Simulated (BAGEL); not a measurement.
**GaH3 (SMILES [GaH3]): HF/def2-TZVPPD (density fitting with qzvpp-jkfit)**

What is the vertical singlet–triplet gap of GaH3 at HF/def2-TZVPPD (density fitting with qzvpp-jkfit)? 

The results are computed with BAGEL 1.2.2.

8 further runs of the same task are left out: 4 that didn't finish, 4 set aside as unsound or not needed.

### 1 The system as given

GaH3 has 4 atoms, charge 0, and is taken as a singlet. As SMILES, `[GaH3]`. The coordinates come from a PBE0-D4/def2-TZVP relaxation.

Bond lengths: Ga1–H2 1.568 Å, Ga1–H3 1.568 Å, Ga1–H4 1.568 Å. Angles: H2–Ga1–H3 120.0°, H2–Ga1–H4 120.0°, H3–Ga1–H4 120.0°.

### 2 A single-point energy at HF/def2-TZVPPD (density fitting with qzvpp-jkfit)

File calc.json:

```json
{ "bagel": [

{
  "title": "molecule",
  "basis": "def2-tzvppd.json",
  "df_basis": "qzvpp-jkfit",
  "angstrom": true,
  "geometry": [
    { "atom": "Ga", "xyz": [       0.013400,      -0.014900,      -0.004600 ] },
    { "atom": "H", "xyz": [       1.252400,       0.343800,       0.887700 ] },
    { "atom": "H", "xyz": [      -0.552100,      -1.477800,      -0.009700 ] },
    { "atom": "H", "xyz": [      -0.658400,       1.088700,      -0.893700 ] }
  ]
},

{
  "title": "hf"
},

{
  "title": "print",
  "file": "orbitals.molden",
  "orbitals": true
}

]}
```

The basis set def2-TZVPPD is read from a file made from the Basis Set Exchange's data (not shown).

Started as:

```sh
$ BAGEL_NUM_THREADS=1 BAGEL calc.json > calc.out
```

Standard output:

```text
* using 1 threads per process

  ===============================================================
  ===============================================================

  *** Geometry ***

  { "atom" : "Ga", "xyz" : [      0.025322,     -0.028157,     -0.008693 ] },
  { "atom" : "H", "xyz" : [      2.366693,      0.649688,      1.677510 ] },
  { "atom" : "H", "xyz" : [     -1.043318,     -2.792637,     -0.018330 ] },
  { "atom" : "H", "xyz" : [     -1.244196,      2.057345,     -1.688848 ] },

  Number of auxiliary basis functions:      320

  Since a DF basis is specified, we compute 2- and 3-index integrals:
    o Being stored without compression. Storage requirement is 0.028 GB

  Number of basis functions:      105
  Number of electrons      :       34

    * METHOD: MOLECULE                             0.11

  *** RHF ***

  === Nuclear Repulsion ===
    31.9625584112

      * DIIS with orbital gradients will be used.

  === RHF iteration (def2-tzvppd.json) ===
      0      -1924.93799590          0.00724980           0.03
      1      -1924.96015208          0.00296083           0.03
      2      -1924.96296137          0.00164016           0.03
      3      -1924.96412426          0.00005209           0.03
      4      -1924.96412657          0.00001058           0.03
      5      -1924.96412664          0.00000095           0.03
      6      -1924.96412664          0.00000012           0.03
      7      -1924.96412664          0.00000002           0.03
      8      -1924.96412664          0.00000000           0.03
    * SCF iteration converged.

    * Permanent dipole moment:
           (    0.000977,    -0.000343,    -0.001054) a.u.

    * METHOD: HF                                   0.43

    * METHOD: PRINT                                0.02

  ===============================================================
```

Run time: 0.74 s. Hardware: 1 thread of Arm Neoverse V2, shared host; peak memory 0.098 GiB.

### 3 The triplet, same level

File calc.json:

```json
{ "bagel" : [

{
  "title" : "molecule",
  "basis" : "def2-tzvppd.json",
  "df_basis" : "qzvpp-jkfit",
  "angstrom" : "true",
  "geometry" : [
    { "atom" : "Ga", "xyz" : [       0.013400,      -0.014900,      -0.004600 ] },
    { "atom" : "H", "xyz" : [       1.252400,       0.343800,       0.887700 ] },
    { "atom" : "H", "xyz" : [      -0.552100,      -1.477800,      -0.009700 ] },
    { "atom" : "H", "xyz" : [      -0.658400,       1.088700,      -0.893700 ] }
  ]
},

{ "title" : "uhf", "nopen" : 2 },

{ "title" : "print", "file" : "orbitals.molden", "orbitals" : "true" }

]}
```

The basis set def2-TZVPPD is read from a file made from the Basis Set Exchange's data (not shown).

Started as:

```sh
$ BAGEL_NUM_THREADS=1 BAGEL calc.json > calc.out
```

Standard output:

```text
* using 1 threads per process

  ===============================================================
  ===============================================================

  *** Geometry ***

  { "atom" : "Ga", "xyz" : [      0.025322,     -0.028157,     -0.008693 ] },
  { "atom" : "H", "xyz" : [      2.366693,      0.649688,      1.677510 ] },
  { "atom" : "H", "xyz" : [     -1.043318,     -2.792637,     -0.018330 ] },
  { "atom" : "H", "xyz" : [     -1.244196,      2.057345,     -1.688848 ] },

  Number of auxiliary basis functions:      320

  Since a DF basis is specified, we compute 2- and 3-index integrals:
    o Being stored without compression. Storage requirement is 0.028 GB

  Number of basis functions:      105
  Number of electrons      :       34

    * METHOD: MOLECULE                             0.11

  *** Open-shell HF ***

  === Nuclear Repulsion ===
    31.9625584112

      * DIIS with orbital gradients will be used.

  === UHF iteration (def2-tzvppd.json) ===
      0      -1924.72968994          0.01554024           0.06
      1      -1924.76939383          0.00680673           0.06
      2      -1924.77636426          0.00453602           0.06
      3      -1924.77931007          0.00204494           0.06
      4      -1924.78122806          0.00107966           0.06
      5      -1924.78209099          0.00038673           0.06
      6      -1924.78232347          0.00013555           0.06
      7      -1924.78238355          0.00006736           0.06
      8      -1924.78241405          0.00002199           0.06
      9      -1924.78241695          0.00001730           0.06
     10      -1924.78241787          0.00001557           0.06
     11      -1924.78241900          0.00001166           0.06
     12      -1924.78241942          0.00000957           0.06
     13      -1924.78241977          0.00000842           0.06
     14      -1924.78242034          0.00000443           0.06
     15      -1924.78242051          0.00000173           0.06
     16      -1924.78242052          0.00000069           0.06
     17      -1924.78242052          0.00000041           0.06
     18      -1924.78242052          0.00000022           0.06
     19      -1924.78242052          0.00000017           0.06
     20      -1924.78242052          0.00000007           0.06
     21      -1924.78242052          0.00000004           0.06
     22      -1924.78242052          0.00000003           0.06
     23      -1924.78242052          0.00000003           0.06
     24      -1924.78242052          0.00000002           0.06
     25      -1924.78242052          0.00000002           0.06
     26      -1924.78242052          0.00000001           0.06
     27      -1924.78242052          0.00000001           0.06
    * SCF iteration converged.

    * S^2 (UHF) is 2.0073

    * Permanent dipole moment:
           (   -0.648344,    -0.186694,    -0.463925) a.u.

    * METHOD: UHF                                  1.92

    * METHOD: PRINT                                0.02

  ===============================================================
```

Run time: 2.2 s. Hardware: 1 thread of Arm Neoverse V2, shared host; peak memory 0.099 GiB.

### 4 Results

Level: HF/def2-TZVPPD (density fitting with qzvpp-jkfit).

| quantity | value |
| --- | --- |
| singlet: total energy | -1924.96413 Eh |
| singlet: dipole moment | 0.00 D |
| singlet: HOMO energy | -11.65 eV |
| singlet: LUMO energy | 0.94 eV |
| singlet: HOMO–LUMO gap | 12.59 eV |
| triplet: total energy | -1924.78242 Eh |
| triplet: dipole moment | 2.08 D |
| triplet: ⟨S²⟩ | 2.007 |
| vertical energy of the triplet above the singlet | 4.944 eV |

At this shape the triplet lies 4.94 eV (114 kcal/mol) above the singlet.
